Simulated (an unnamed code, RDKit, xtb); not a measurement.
# C4H5FO3: ranking a sample of isomers, part 2 of 2

Which of a sample of isomers of C4H5FO3 is the most stable in the gas at 298.15 K, and what are its properties? The sample is small against all isomers, and the most stable one of this formula need not be in it.

xtb, the unnamed code and PySCF; isolated molecules. Earlier steps stand in the parts before.

## 10. c130b at MP2/def2-TZVPP

File input.yaml:

```yaml
crystal:
  periodic: [false, false, false]
  atoms:
    - {symbol: C, position_ang: [-0.066271, 2.913363, 0.670750]}
    - {symbol: C, position_ang: [-1.222409, 2.041881, 0.288174]}
    - {symbol: C, position_ang: [-0.878320, 0.602816, -0.109689]}
    - {symbol: C, position_ang: [-1.027242, -1.417188, 1.087580]}
    - {symbol: F, position_ang: [0.287334, 0.562896, -0.804455]}
    - {symbol: O, position_ang: [-2.376339, 2.382307, 0.296989]}
    - {symbol: O, position_ang: [-0.706807, -0.103001, 1.088536]}
    - {symbol: O, position_ang: [-1.458747, -2.022090, 0.158259]}
    - {symbol: H, position_ang: [0.616331, 3.023022, -0.185448]}
    - {symbol: H, position_ang: [-0.432278, 3.893863, 0.997046]}
    - {symbol: H, position_ang: [0.510631, 2.430385, 1.475080]}
    - {symbol: H, position_ang: [-1.679809, 0.154309, -0.714343]}
    - {symbol: H, position_ang: [-0.827203, -1.829097, 2.096722]}
basis:
  gaussian: {orbitals: def2-TZVPP}
correlation: {method: mp2, frozen_orbitals: {O: 1, C: 1, F: 1, H: 0}}
```

Run with:

```
dft run input.yaml --threads 2 --pin off --max-ram 5220MiB --events-out events.jsonl --progress --plain --runs-dir runs
```

Output:

```text
Warning: RAYON_NUM_THREADS=2 ignored (pool sized by the plan → 2); use --threads N
Functional definition: HF
  name "HF"
  exchange = exact_x
  correlation = 0
1998 factors; integrals over basis functions are off by at most 8.6e-4 eV
mean field evaluation 1: about -13016.5035 eV, gradient 5.7e1 eV
mean field evaluation 2: about -13016.9351 eV, gradient 5.7e1 eV
mean field evaluation 4: about -13023.5084 eV, gradient 6.4e0 eV
mean field evaluation 8: about -13023.6636 eV, gradient 7.4e-1 eV
mean field evaluation 16: about -13023.6676 eV, gradient 1.9e-6 eV
mean field -13023.66762357 eV, -478.6109574072 hartree, gradient 1.9e-6 eV, S^2 0.000000; 0 other end points of the search recorded, 0 dependent functions left out
8 core orbitals not correlated: weight in the atoms' cores, before any rotation towards them, 1.000 or more for the frozen orbitals, at most 0.000 for the correlated occupied ones
reference -13023.66762357 eV, -478.6109574072 hartree; 23, 23 occupied and 287, 287 virtual orbitals, 1998 factors
second order -42.89129957 eV of doubles, -0.00000000 eV of singles
Total energy: -13066.55892314 eV, -480.1871835937 hartree
```

It took 34 s on 2 threads of AMD EPYC (Zen 3), shared host; peak memory 1.1 GiB.

## 11. c681a at CCSD(T)/def2-SVP

File input.yaml:

```yaml
crystal:
  periodic: [false, false, false]
  atoms:
    - symbol: C
      position_ang: [1.298778, 1.536145, 0.430818]
    - symbol: C
      position_ang: [-0.058070, 0.930967, 0.553155]
    - symbol: C
      position_ang: [-1.045932, 1.277857, -0.290704]
    - symbol: C
      position_ang: [-3.090906, 0.408392, 0.610254]
    - symbol: F
      position_ang: [-0.872555, 2.179731, -1.250020]
    - symbol: O
      position_ang: [-0.166668, 0.023183, 1.534720]
    - symbol: O
      position_ang: [-2.324013, 0.782158, -0.403836]
    - symbol: O
      position_ang: [-2.766648, 0.345932, 1.768016]
    - symbol: H
      position_ang: [2.041683, 0.730932, 0.318554]
    - symbol: H
      position_ang: [1.375085, 2.218345, -0.422886]
    - symbol: H
      position_ang: [1.546238, 2.079400, 1.356299]
    - symbol: H
      position_ang: [-1.095414, 0.006693, 1.848306]
    - symbol: H
      position_ang: [-4.094877, 0.147477, 0.227673]
basis:
  gaussian:
    orbitals: def2-SVP
correlation:
  method: ccsd_t
  frozen_orbitals: {O: 1, C: 1, F: 1, H: 0}
```

Run with:

```
dft run input.yaml --threads 2 --pin off --max-ram 5220MiB --events-out events.jsonl --progress --plain --runs-dir runs
```

Output, cut to the lines that bear on the results:

```text
Warning: RAYON_NUM_THREADS=2 ignored (pool sized by the plan → 2); use --threads N
[... 2 set-up lines as earlier in the session ...]
[...]
1365 factors; integrals over basis functions are off by at most 1.2e-3 eV
[...]
mean field -13007.14730325 eV, -478.0038468332 hartree, gradient 1.1e-6 eV, S^2 0.000000; 0 other end points of the search recorded, 0 dependent functions left out
8 core orbitals not correlated: weight in the atoms' cores, before any rotation towards them, 1.000 or more for the frozen orbitals, at most 0.000 for the correlated occupied ones
reference -13007.14730325 eV, -478.0038468332 hartree; 23, 23 occupied and 106, 106 virtual orbitals, 1365 factors
second order -34.18492993 eV of doubles, -0.00000000 eV of singles
cycle   1  -34.16949046 eV  change    1.5e-2 eV  update   1.5e-1
[...]
cycle  11  -35.26769633 eV  change    2.2e-5 eV  update   1.1e-5
perturbative correction -1.10079570 eV, -0.0404534957 hartree
Total energy: -13043.51579527 eV, -479.3403642638 hartree
```

It took 2.3 min on 2 threads of AMD EPYC (Zen 3), shared host; peak memory 1.2 GiB.

## 12. Putting it together

Energies in kcal/mol from c130b; G adds the thermal terms to the CCSD(T)/def2-SVP + MP2/def2-TZVPP - MP2/def2-SVP energy. The columns left of the relaxed level are at the tight-binding geometries.

| label | SMILES | spin | GFN2-xTB | HF/STO-3G | r2SCAN-D4/def2-SVP | PBE0-D3(BJ)/def2-SVP | HF/def2-SVP | MP2/def2-SVP | CCSD(T)/def2-SVP + MP2/def2-TZVPP - MP2/def2-SVP | G | share at equilibrium | T1 |
| --- | --- | --- | --- | --- | --- | --- | --- | --- | --- | --- | --- | --- |
| c130b | CC(=O)[C@@H](F)OC=O | singlet | 0.0 | 0.0 | 0.0 | 0.0 | 0.0 | 0.0 | 0.0 | 0.0 | 100.0 % | 0.015 |
| c921a | C=C(O)[C@@H](F)OC=O | singlet | 7.9 | 21.4 | 11.8 | 11.4 | 14.6 | 13.9 | 9.8 | 10.1 | < 0.1 % | 0.015 |
| c681a | C/C(O)=C(\F)OC=O | singlet | -0.8 | 14.9 | 11.7 | 10.5 | 21.4 | 17.2 | 15.5 | 16.0 | < 0.1 % | 0.015 |
| c391a | C/C(O)=C(/F)OC=O | singlet | 5.1 | 17.5 | 18.5 | 17.1 | 24.0 | 21.2 | 17.8 | 18.0 | < 0.1 % | 0.014 |

Lowest found: c130b, `CC(=O)[C@@H](F)OC=O`, a singlet. Bond lengths: C1–C2 1.497 Å, C2–C3 1.532 Å, C3–F5 1.358 Å, C2–O6 1.203 Å, C3–O7 1.401 Å, C4–O7 1.353 Å, C4–O8 1.190 Å, C1–H9 1.100 Å, C1–H10 1.096 Å, C1–H11 1.101 Å, C3–H12 1.100 Å, C4–H13 1.108 Å. Some angles: C1–C2–C3 116.1°, C1–C2–O6 125.0°, C3–C2–O6 118.9°, C2–C3–F5 110.7°, C2–C3–O7 106.2°, F5–C3–O7 108.5°, C3–O7–C4 117.4°, O7–C4–O8 125.5°, C2–C1–H9 109.8°, C2–C1–H10 109.8°.

```xyz
13

C    -0.0663    2.9134    0.6707
C    -1.2224    2.0419    0.2882
C    -0.8783    0.6028   -0.1097
C    -1.0272   -1.4172    1.0876
F     0.2873    0.5629   -0.8045
O    -2.3763    2.3823    0.2970
O    -0.7068   -0.1030    1.0885
O    -1.4587   -2.0221    0.1583
H     0.6163    3.0230   -0.1854
H    -0.4323    3.8939    0.9970
H     0.5106    2.4304    1.4751
H    -1.6798    0.1543   -0.7143
H    -0.8272   -1.8291    2.0967
```

## 13. Results

This closing draws on all 2 parts.

| quantity | value |
| --- | --- |
| lowest structure found | CC(=O)[C@@H](F)OC=O, singlet |
| next finalist | C=C(O)[C@@H](F)OC=O, singlet, 10.1 kcal/mol higher in G |
| share at equilibrium, among the finalists | 100.0 % |
| funnel | 8 starts, 8 minima at GFN2-xTB from these starts (10 with those found later), 9 screening runs, 4 relaxed, 4 ranked |

**Reading.** The lowest structure found is `CC(=O)[C@@H](F)OC=O`. Among the finalists first place is clear (10.1 kcal/mol); structures outside the list aren't covered. HF/STO-3G, r2SCAN-D4/def2-SVP, PBE0-D3(BJ)/def2-SVP, HF/def2-SVP and MP2/def2-SVP already put its bonding pattern lowest among the structures in one piece; GFN2-xTB favours the singlet C/C(O)=C(\F)OC=O. One minimum inside the window was never screened. Lowest found is not proven lowest: the search is finite, and each finalist counts with one conformer. Only 4 drawn patterns were tried, so whole families of isomers are missing, and the result ranks this sample alone.
